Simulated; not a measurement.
# GaP (oS24): the structure under pressure, part 2 of 3

The task, for GaP (oS24): follow the structure under pressure.

DFT LDA, scalar-relativistic, plane waves, PAW.

**3. Cell and atoms relaxed at 18 GPa**

It takes the final geometry of step 2.

File input.yaml:

```yaml
crystal:
  lattice:
    - [2.3545864708, -2.4879227141, 0.0]
    - [2.3545864708, 2.4879227141, 0.0]
    - [0.0, 0.0, 13.6307306868]
  atoms:
    - { symbol: Ga, position: [0.9024042083, 0.0975957917, 0.5909759059] }
    - { symbol: Ga, position: [0.0975957917, 0.9024042083, 0.4090240941] }
    - { symbol: Ga, position: [0.0975957917, 0.9024042083, 0.0909759059] }
    - { symbol: Ga, position: [0.9024042083, 0.0975957917, 0.9090240941] }
    - { symbol: Ga, position: [0.4184230763, 0.5815769237, 0.25] }
    - { symbol: Ga, position: [0.5815769237, 0.4184230763, 0.75] }
    - { symbol: P, position: [0.6011472305, 0.3988527695, 0.0718301752] }
    - { symbol: P, position: [0.3988527695, 0.6011472305, 0.9281698248] }
    - { symbol: P, position: [0.3988527695, 0.6011472305, 0.5718301752] }
    - { symbol: P, position: [0.6011472305, 0.3988527695, 0.4281698248] }
    - { symbol: P, position: [0.8972959508, 0.1027040492, 0.25] }
    - { symbol: P, position: [0.1027040492, 0.8972959508, 0.75] }
scf:
  occupations: { method: gaussian, width: 0.1 }
output:
  forces: true
  stress: true
  eigenvalues: true
hamiltonian:
  xc: lda
basis:
  ecutwfc: 500
kpoints:
  mp_grid: { grid: [12, 12, 4] }
relax:
  f_tol: 0.005
  max_steps: 60
  cell: { stress_tol: 0.05, p_target: 18 }
```

The run is started by

```
$ dft run input.yaml --threads 4 --pin off --max-ram 10240MiB --backend cpu --events-out ev --progress --plain --runs-dir out
```

The program printed:

```text
Warning: RAYON_NUM_THREADS=4 ignored (pool sized by the plan → 4); use --threads N
Engine: dft, aarch64-unknown-linux-gnu
Pseudopotentials: kind: paw
Pseudopotential: Ga, paw, valence charge 13, recommended cutoff 420 eV (normal), Ga.paw
Pseudopotential: P, paw, valence charge 5, recommended cutoff 420 eV (normal), P.paw
Functional definition: SPW92
  exchange = slater_x
  correlation = pw_c
Crystal: 12 atoms, lattice volume = 159.698 Å³
Basis set: ecut = 500 eV, 4065 PW (Γ)
Bands: 66, of which v1, the nominal top of the filled ones, is band 54 counted from 1 (53 counted from 0)
Symmetry: 8 space group operations
Space group: Cmcm (ITA 63), of the structure as read, at distance tolerance 5.4e-5 Å
k-points: 129 of 576
Non-local potential: Ga, projectors of the file, l = 0: 2, l = 1: 2, l = 2: 3, l = 3: 1
Non-local potential: P, projectors of the file, l = 0: 2, l = 1: 2, l = 2: 2
PAW form: soft (Blöchl's): semilocal exchange-correlation on the pseudo side does not see the compensation charge
PAW frozen core: Ga, regenerated for the run's functional, and the local potential with it (the file was generated under x = pbe(κ = 0.804, μ = 0.2195149727645171), c = pbe(β = 0.06672455060314922))
PAW frozen core: P, regenerated for the run's functional, and the local potential with it (the file was generated under x = pbe(κ = 0.804, μ = 0.2195149727645171), c = pbe(β = 0.06672455060314922))
PAW one-centre angular grid: Ga, 590 points (default); XC on 64 Gauss nodes
PAW one-centre angular grid: P, 110 points (default); XC on 64 Gauss nodes
Initial density: superposition of atomic densities (neutral atoms: chi_scale 0, normalization atom), corrected by the library's trained network
Initial wavefunctions: pseudopotential atomic-orbital guess
Functional: x = slater, c = lda
SCF iter   1: F=—  HF=-26596.390355 eV  |F-HF|=—  |Δ(HF+E_count)|=         —  Δρ=8.22e-3  dr2=5.90e-2  ethr=1.77e-3  ⟨swp⟩=7.5  Hψ=34292  notcnv=0  defer=54
preconditioner: auto → Kerker (q_TF=auto, 2.556 Å⁻¹)  [metal: Δε(μ)=0.014 eV  Ē_g=14.412 eV  σ=0.100 eV  W_gap=0.08  n_scr=40 (ndim 8)  ℏωp=30.5 eV  f_vac=0.000  D(μ)=3.29/eV (n_scr^D=20)]
SCF iter   2: F=—  HF=-26596.375972 eV  |F-HF|=—  |Δ(HF+E_count)|=   1.44e-2  Δρ=4.29e-3  dr2=2.34e-2  ethr=5.46e-5  ⟨swp⟩=2.1  Hψ=15274  notcnv=0  defer=84
SCF iter   3: F=—  HF=-26596.369961 eV  |F-HF|=—  |Δ(HF+E_count)|=   6.01e-3  Δρ=1.54e-3  dr2=1.65e-3  ethr=2.17e-5  ⟨swp⟩=2.0  Hψ=14454  notcnv=0  defer=84
SCF iter   4: F=—  HF=-26596.367781 eV  |F-HF|=—  |Δ(HF+E_count)|=   2.18e-3  Δρ=3.61e-4  dr2=1.68e-4  ethr=1.53e-6  ⟨swp⟩=2.3  Hψ=13730  notcnv=0  defer=84
SCF iter   5: F=—  HF=-26596.367716 eV  |F-HF|=—  |Δ(HF+E_count)|=   6.46e-5  Δρ=7.82e-5  dr2=8.44e-6  ethr=1.55e-7  ⟨swp⟩=2.0  Hψ=14366  notcnv=0  defer=84
SCF iter   6: F=—  HF=-26596.367720 eV  |F-HF|=—  |Δ(HF+E_count)|=   3.16e-6  Δρ=1.85e-5  dr2=5.24e-7  ethr=7.81e-9  ⟨swp⟩=2.0  Hψ=14833  notcnv=0  defer=84
SCF iter   7: F=—  HF=-26596.367720 eV  |F-HF|=—  |Δ(HF+E_count)|=   8.61e-8  Δρ=8.55e-6  dr2=1.54e-7  ethr=9.26e-11  ⟨swp⟩=9.5  Hψ=38671  notcnv=0
SCF iter   8: F=-26596.367719 eV  HF=-26596.367720 eV  |F-HF|=4.79e-8  |Δ(HF+E_count)|=   6.92e-8  Δρ=4.36e-6  dr2=3.43e-8  ethr=9.26e-11  ⟨swp⟩=4.1  Hψ=30404  notcnv=0
SCF 1 converged in 8 iterations: F = -26596.367719 eV  dr2 = 3.43e-8
relax step   1: F+E_penalty+E_count = -26596.36771948 eV  Δ(F+E_penalty+E_count) = +0.000e0 eV  max|allowed force component| = 4.497e-3 eV/Å  Δτ_max = 0.0000 Å  P = +24.008 GPa  Ω = 159.698 Å³  (8 SCF iters, dr2 threshold 1.00e-7 eV, accepted)
Crystal: 12 atoms, lattice volume = 164.633 Å³
Basis set: ecut = 500 eV, 4203 PW (Γ)
Initial density: handed on by an earlier stage of this run
Initial wavefunctions: those handed on with the density
iter 1 solved again at ethr=3.61e-6 eV; its pass at ethr=3.10e-3 eV (dr2=3.90e-3 eV) is discarded
SCF iter   1: F=—  HF=-26597.024689 eV  |F-HF|=—  |Δ(HF+E_count)|=         —  Δρ=1.81e-3  dr2=4.14e-3  ethr=3.61e-6  ⟨swp⟩=2.0  Hψ=45865  notcnv=0
preconditioner: auto → Kerker (q_TF=auto, 2.543 Å⁻¹)  [metal: Δε(μ)=0.014 eV  Ē_g=14.283 eV  σ=0.100 eV  W_gap=0.08  n_scr=44 (ndim 8)  ℏωp=30.1 eV  f_vac=0.000  D(μ)=3.21/eV (n_scr^D=20)]
SCF iter   2: F=—  HF=-26597.023567 eV  |F-HF|=—  |Δ(HF+E_count)|=   1.12e-3  Δρ=1.04e-3  dr2=1.34e-3  ethr=3.61e-6  ⟨swp⟩=1.1  Hψ=8703  notcnv=0
SCF iter   3: F=—  HF=-26597.023192 eV  |F-HF|=—  |Δ(HF+E_count)|=   3.74e-4  Δρ=1.80e-4  dr2=3.78e-5  ethr=1.25e-6  ⟨swp⟩=2.0  Hψ=15483  notcnv=0
SCF iter   4: F=—  HF=-26597.023153 eV  |F-HF|=—  |Δ(HF+E_count)|=   3.91e-5  Δρ=1.15e-4  dr2=1.10e-5  ethr=3.50e-8  ⟨swp⟩=2.0  Hψ=15516  notcnv=0
SCF iter   5: F=-26597.023154 eV  HF=-26597.023154 eV  |F-HF|=4.98e-7  |Δ(HF+E_count)|=   1.10e-6  Δρ=1.97e-5  dr2=5.78e-7  ethr=1.11e-9  ⟨swp⟩=4.9  Hψ=42065  notcnv=0
SCF 2 converged in 5 iterations: F = -26597.023154 eV  dr2 = 5.78e-7
relax step   2: F+E_penalty+E_count = -26597.02315393 eV  Δ(F+E_penalty+E_count) = -6.554e-1 eV  max|allowed force component| = 3.864e-2 eV/Å  Δτ_max = 0.0171 Å  P = +18.602 GPa  Ω = 164.633 Å³  energy of the carried Pulay correction = -4.885e-4 eV  (5 SCF iters, dr2 threshold 1.20e-6 eV, accepted)
Crystal: 12 atoms, lattice volume = 165.376 Å³
Basis set: ecut = 500 eV, 4211 PW (Γ)
iter 1 solved again at ethr=1.81e-7 eV; its pass at ethr=3.10e-3 eV (dr2=1.95e-4 eV) is discarded
SCF iter   1: F=—  HF=-26597.109849 eV  |F-HF|=—  |Δ(HF+E_count)|=         —  Δρ=5.57e-4  dr2=2.14e-4  ethr=1.81e-7  ⟨swp⟩=3.1  Hψ=39182  notcnv=0
preconditioner: auto → Kerker (q_TF=auto, 2.541 Å⁻¹)  [metal: Δε(μ)=0.030 eV  Ē_g=14.245 eV  σ=0.100 eV  W_gap=0.16  n_scr=44 (ndim 8)  ℏωp=30.0 eV  f_vac=0.000  D(μ)=3.16/eV (n_scr^D=12)]
SCF iter   2: F=—  HF=-26597.109818 eV  |F-HF|=—  |Δ(HF+E_count)|=   3.05e-5  Δρ=3.18e-4  dr2=7.68e-5  ethr=1.81e-7  ⟨swp⟩=1.0  Hψ=8516  notcnv=0
SCF iter   3: F=—  HF=-26597.109808 eV  |F-HF|=—  |Δ(HF+E_count)|=   1.06e-5  Δρ=4.08e-5  dr2=2.00e-6  ethr=7.11e-8  ⟨swp⟩=2.3  Hψ=15632  notcnv=0
SCF iter   4: F=-26597.109806 eV  HF=-26597.109806 eV  |F-HF|=4.57e-7  |Δ(HF+E_count)|=   1.66e-6  Δρ=2.71e-5  dr2=6.63e-7  ethr=1.11e-9  ⟨swp⟩=7.6  Hψ=40703  notcnv=0
SCF 3 converged in 4 iterations: F = -26597.109806 eV  dr2 = 6.63e-7
relax step   3: F+E_penalty+E_count = -26597.10980551 eV  Δ(F+E_penalty+E_count) = -8.665e-2 eV  max|allowed force component| = 3.608e-2 eV/Å  Δτ_max = 0.0087 Å  P = +17.942 GPa  Ω = 165.376 Å³  energy of the carried Pulay correction = -5.610e-4 eV  (4 SCF iters, dr2 threshold 1.20e-6 eV, accepted)
[... 10 lines left out ...]
relax step   4: F+E_penalty+E_count = -26597.11226322 eV  Δ(F+E_penalty+E_count) = -2.458e-3 eV  max|allowed force component| = 5.113e-2 eV/Å  Δτ_max = 0.0245 Å  P = +18.400 GPa  Ω = 165.387 Å³  energy of the carried Pulay correction = -5.642e-4 eV  (6 SCF iters, dr2 threshold 8.24e-8 eV, accepted)
[... 10 lines left out ...]
relax step   5: F+E_penalty+E_count = -26597.14290209 eV  Δ(F+E_penalty+E_count) = -3.064e-2 eV  max|allowed force component| = 1.224e-2 eV/Å  Δτ_max = 0.0097 Å  P = +18.014 GPa  Ω = 165.645 Å³  energy of the carried Pulay correction = -5.893e-4 eV  (5 SCF iters, dr2 threshold 9.35e-7 eV, accepted)
[... 10 lines left out ...]
relax step   6: F+E_penalty+E_count = -26597.14223138 eV  Δ(F+E_penalty+E_count) = +6.707e-4 eV  max|allowed force component| = 8.085e-3 eV/Å  Δτ_max = 0.0039 Å  P = +17.987 GPa  Ω = 165.639 Å³  energy of the carried Pulay correction = -5.890e-4 eV  (6 SCF iters, dr2 threshold 9.37e-9 eV, accepted)
[... 9 lines left out ...]
relax step   7: F+E_penalty+E_count = -26597.14158344 eV  Δ(F+E_penalty+E_count) = +6.479e-4 eV  max|allowed force component| = 7.504e-4 eV/Å  Δτ_max = 0.0016 Å  P = +18.000 GPa  Ω = 165.633 Å³  energy of the carried Pulay correction = -5.884e-4 eV  (5 SCF iters, dr2 threshold 4.09e-9 eV, accepted)
Initial wavefunctions: pseudopotential atomic-orbital guess (no wavefunctions were taken with the density)
iter 1 solved again at ethr=1.89e-7 eV; its pass at ethr=3.10e-3 eV (dr2=2.04e-4 eV) is discarded
SCF iter   1: F=—  HF=-26597.142262 eV  |F-HF|=—  |Δ(HF+E_count)|=         —  Δρ=1.76e-4  dr2=1.09e-6  ethr=1.89e-7  ⟨swp⟩=3.0  Hψ=55269  notcnv=0
SCF iter   2: F=—  HF=-26597.142210 eV  |F-HF|=—  |Δ(HF+E_count)|=   5.13e-5  Δρ=9.01e-5  dr2=4.12e-7  ethr=1.01e-9  ⟨swp⟩=2.0  Hψ=15381  notcnv=0
SCF iter   3: F=—  HF=-26597.142217 eV  |F-HF|=—  |Δ(HF+E_count)|=   6.76e-6  Δρ=1.00e-5  dr2=5.95e-9  ethr=3.82e-10  ⟨swp⟩=2.0  Hψ=12511  notcnv=0
SCF iter   4: F=—  HF=-26597.142217 eV  |F-HF|=—  |Δ(HF+E_count)|=   4.02e-8  Δρ=2.60e-6  dr2=2.35e-9  ethr=5.51e-12  ⟨swp⟩=2.0  Hψ=15532  notcnv=0
SCF iter   5: F=-26597.142217 eV  HF=-26597.142217 eV  |F-HF|=8.00e-11  |Δ(HF+E_count)|=   5.61e-9  Δρ=4.50e-7  dr2=1.02e-10  ethr=1.00e-12  ⟨swp⟩=4.5  Hψ=41778  notcnv=0
SCF 8 converged in 5 iterations: F = -26597.142217 eV  dr2 = 1.02e-10
relax step   8: F+E_penalty+E_count = -26597.14221721 eV  Δ(F+E_penalty+E_count) = -6.338e-4 eV  max|allowed force component| = 7.603e-4 eV/Å  Δτ_max = 0.0000 Å  P = +18.002 GPa  Ω = 165.633 Å³  stress off target by 1.07e-2 GPa  SCF on the basis re-selected at this cell (its energy is not comparable with the rows above)  (5 SCF iters)
basis re-selected at this cell: Δ(F+E_penalty+E_count) = -6.338e-4 eV, ΔP = +0.002 GPa vs the last step (what re-selecting the basis moved, of the pressure what is left beyond the Pulay correction that the steps carried, after the strain that the cell walked since its last selection, with what the two solves' SCF thresholds leave and, on support functions, any second-order correction that the steps lacked; it is no measure of the basis error at this ecutwfc). The dense FFT grid was sized anew with the basis: this SCF ran on 27×27×108 points, the steps before it on 25×25×100, so part of this shift can come from that change (see relax.cell in the input reference). This SCF's stress stands 1.07e-2 GPa from its target on what of the cell is left free (relax.cell.stress_tol is 5.00e-2 GPa) and its largest allowed force component is 7.60e-4 eV/Å (relax.f_tol is 5.00e-3 eV/Å): within both
SCF converged after 5 iterations
Free energy (F): -26597.142217 eV
Harris-Foulkes:  -26597.142217 eV  (|F-HF|=8.00e-11)
Internal energy: -26597.126129 eV  (E = F + TS)
E sigma→0 (E₀):  -26597.134173 eV
Entropy (-TS):   -0.016088 eV (-1.341 meV/atom)
Fermi energy:    13.039334 eV
--- Per-component energies (eV) ---
  E_band       = 166.710801
  E_kinetic    = 1159.196161
  E_local      = -10995.026334  (includes V_loc(G=0)·N_el)
  E_nonlocal   = 2770.773202
  E_hartree    = 5248.587598
  E_xc         = -803.103055
  E_vxc        = -746.347745  (∫ρ·V_xc dr)
  E_paw        = -14709.567271  (= ΣΔE_a)
  E_vpaw       = -2519.059482  (= ΣTr[D̂ρ^β])
  E_aug_tail   = -0.000212  (compensation charges beyond the density's cutoff)
  E_ewald      = -9279.061207
  E_core_change = 11.074988  (= ΣΔE_core)
  E_smearing   = -0.016088  (= −TS)
  E_closure    = -0.000000  (closes the sum)
  Σ components = -26597.142217   (vs F -26597.142217, Δ=0.00e0)
--- Forces (eV/Å), atoms counted from 1 ---
  atom   1  Ga     0.00000000    -0.00076029    -0.00023176
  atom   2  Ga     0.00000000     0.00076029     0.00023176
  atom   3  Ga     0.00000000     0.00076029    -0.00023176
  atom   4  Ga     0.00000000    -0.00076029     0.00023176
  atom   5  Ga     0.00000000     0.00034601    -0.00000000
  atom   6  Ga     0.00000000    -0.00034601     0.00000000
  atom   7  P     -0.00000000    -0.00068119     0.00012801
  atom   8  P      0.00000000     0.00068119    -0.00012801
  atom   9  P     -0.00000000     0.00068119     0.00012801
  atom  10  P      0.00000000    -0.00068119    -0.00012801
  atom  11  P      0.00000000     0.00005786     0.00000000
  atom  12  P      0.00000000    -0.00005786    -0.00000000
  max |Σ_I F_I| component: 2.43e-17 eV/Å
--- Stress (GPa, compression-positive) ---
       17.993013       0.000000       0.000000
        0.000000      18.002650      -0.000000
        0.000000      -0.000000      18.010727
  P = ⅓ Tr σ = 18.0021 GPa (180.021 kbar)
--- Band table (eV; the first three rows and the last of 129) ---
  k-point 0: bands = ["-2.9532", "-2.8555", "-2.8063", "-2.7818", "-2.6469", "-2.5353", "-2.5298", "-2.5244", "-2.5236", "-2.5179", "-2.5112", "-2.4994", "-2.4779", "-2.4731", "-2.4630", "-2.4598", "-2.4549", "-2.4491", "-2.4489", "-2.4431", "-2.4361", "-2.4127", "-2.3845", "-2.3683", "-2.3560", "-2.3524", "-2.3451", "-2.3369", "-2.3359", "-2.3222", "-2.2843", "-2.1733", "-1.6592", "0.0071", "0.6930", "3.2972", "4.8622", "8.3091", "8.7371", "8.7745", "8.8169", "9.1701", "9.2326", "9.2896", "9.5329", "9.5650", "9.7315", "9.8570", "10.5138", "10.6567", "10.8551", "11.8178", "11.9075", "12.1780", "12.6884", "12.7394", "14.2967", "14.9135", "15.6975", "15.8813", "16.2887", "16.4920", "16.7962", "16.8465", "16.9005", "18.1412"]
  k-point 1: bands = ["-2.9335", "-2.8642", "-2.8028", "-2.7857", "-2.6332", "-2.5424", "-2.5340", "-2.5277", "-2.5159", "-2.5150", "-2.5035", "-2.5030", "-2.4920", "-2.4689", "-2.4629", "-2.4626", "-2.4537", "-2.4521", "-2.4494", "-2.4332", "-2.4290", "-2.4107", "-2.3947", "-2.3744", "-2.3601", "-2.3447", "-2.3437", "-2.3380", "-2.3271", "-2.3250", "-2.2891", "-2.2885", "-1.4272", "-0.4116", "1.1928", "2.8047", "5.4158", "7.4943", "8.7424", "8.7743", "9.0225", "9.0343", "9.2620", "9.4733", "9.6037", "9.6809", "9.9784", "10.0876", "10.3912", "10.7308", "10.8434", "11.4618", "11.7117", "11.8715", "12.8269", "13.3628", "14.0225", "15.3249", "15.6506", "15.7310", "16.0168", "16.1892", "16.6863", "17.1529", "17.2359", "17.4623"]
  k-point 2: bands = ["-2.8929", "-2.8929", "-2.7944", "-2.7944", "-2.5899", "-2.5899", "-2.5221", "-2.5221", "-2.5171", "-2.5171", "-2.5102", "-2.5102", "-2.4642", "-2.4642", "-2.4600", "-2.4600", "-2.4579", "-2.4579", "-2.4476", "-2.4476", "-2.4127", "-2.4127", "-2.3994", "-2.3994", "-2.3686", "-2.3686", "-2.3408", "-2.3408", "-2.3330", "-2.3330", "-2.3023", "-2.3023", "-0.9659", "-0.9659", "1.9845", "1.9845", "6.4157", "6.4157", "8.8499", "8.8499", "8.8885", "8.8885", "9.3470", "9.3470", "9.7922", "9.7922", "10.1876", "10.1876", "10.8043", "10.8043", "10.9781", "10.9781", "11.4176", "11.4176", "13.3768", "13.3768", "14.4579", "14.4579", "15.8905", "15.8905", "16.3303", "16.3303", "16.3531", "16.3531", "17.8210", "17.8210"]
  k-point 128: bands = ["-2.9245", "-2.9245", "-2.8052", "-2.8052", "-2.7311", "-2.7311", "-2.6252", "-2.6252", "-2.5496", "-2.5496", "-2.5375", "-2.5375", "-2.4669", "-2.4669", "-2.4334", "-2.4334", "-2.4295", "-2.4295", "-2.3585", "-2.3585", "-2.3414", "-2.3414", "-2.3374", "-2.3374", "-2.3092", "-2.3092", "-2.2942", "-2.2942", "-2.2891", "-2.2891", "1.3164", "1.3164", "2.6680", "2.6680", "3.5991", "3.5991", "5.2798", "5.2798", "5.3195", "5.3195", "5.7491", "5.7491", "5.8327", "5.8327", "6.7644", "6.7644", "7.5326", "7.5326", "8.2708", "8.2708", "8.6618", "8.6618", "9.1114", "9.1114", "11.5203", "11.5203", "12.8074", "12.8074", "13.8091", "13.8091", "16.1269", "16.1269", "16.9926", "16.9926", "18.5649", "18.5649"]
--- Relaxed structure (7 steps of the walk, 7 accepted, 1 SCFs on fresh bases) ---
  F+E_penalty+E_count = -26597.14221721 eV   max|allowed force component| = 7.603e-4 eV/Å   (the final SCF, on the basis selected at the relaxed cell)
  cell:  # Å, volume = 165.6332 Å³
    - [2.3818765041777623, -2.5067003309691165, 2.2794870526571538e-32]
    - [2.3818765041777623, 2.5067003309691165, 1.996872972570879e-32]
    - [1.2377950979219396e-31, -7.741873154100924e-33, 13.870613606748297]
  atoms:
    - { symbol: Ga, position: [0.9074392875935138, 0.09256071240648628, 0.590852570894206] }
    - { symbol: Ga, position: [0.09256071240648628, 0.9074392875935138, 0.4091474291057941] }
    - { symbol: Ga, position: [0.09256071240648628, 0.9074392875935138, 0.09085257089420584] }
    - { symbol: Ga, position: [0.9074392875935138, 0.09256071240648628, 0.9091474291057939] }
    - { symbol: Ga, position: [0.42666224541948783, 0.5733377545805122, 0.25] }
    - { symbol: Ga, position: [0.5733377545805122, 0.42666224541948783, 0.7499999999999999] }
    - { symbol: P, position: [0.595750242127735, 0.4042497578722651, 0.07153642927006268] }
    - { symbol: P, position: [0.4042497578722651, 0.595750242127735, 0.9284635707299372] }
    - { symbol: P, position: [0.4042497578722651, 0.595750242127735, 0.5715364292700627] }
    - { symbol: P, position: [0.595750242127735, 0.4042497578722651, 0.42846357072993724] }
    - { symbol: P, position: [0.9074746583899136, 0.09252534161008635, 0.25] }
    - { symbol: P, position: [0.09252534161008635, 0.9074746583899136, 0.7499999999999999] }
```

Run time: 3.2 min. Hardware: 4 threads of Arm Neoverse V2, shared host; peak memory 1.5 GiB.

Step by step:

```csv
step,E - E(step 1) (eV/cell),largest force component (eV/Å),pressure (GPa),volume (Å³)
1,0.0000,0.0045,24.01,159.70
2,-0.6554,0.0386,18.60,164.63
3,-0.7421,0.0361,17.94,165.38
4,-0.7445,0.0511,18.40,165.39
5,-0.7752,0.0122,18.01,165.65
6,-0.7745,0.0081,17.99,165.64
7,-0.7739,0.0008,18.00,165.63
8,-0.7745,0.0008,18.00,165.63
```

Step 1 is the start. Step 8 repeats the geometry before it on a plane-wave basis chosen anew for that cell, so its energy need not be comparable with the rows above.

Lengths and angles in the start's conventional setting:

«Before» is this run's own start.

|  | before | after | change |
| --- | --- | --- | --- |
| a (Å) | 4.709 | 4.764 | +1.2 % |
| b (Å) | 4.976 | 5.013 | +0.8 % |
| c (Å) | 13.631 | 13.871 | +1.8 % |
| volume (Å³/atom) | 13.31 | 13.80 | +3.7 % |
| shortest distance (Å) | 2.202 | 2.205 | +0.1 % |
| space group (0.01 Å) | Cmcm | Cmcm | same |

Forces and stress were held to the start's 8 operations: a distortion of lower symmetry was not tested.

(Part 2 of 3 ends here.)
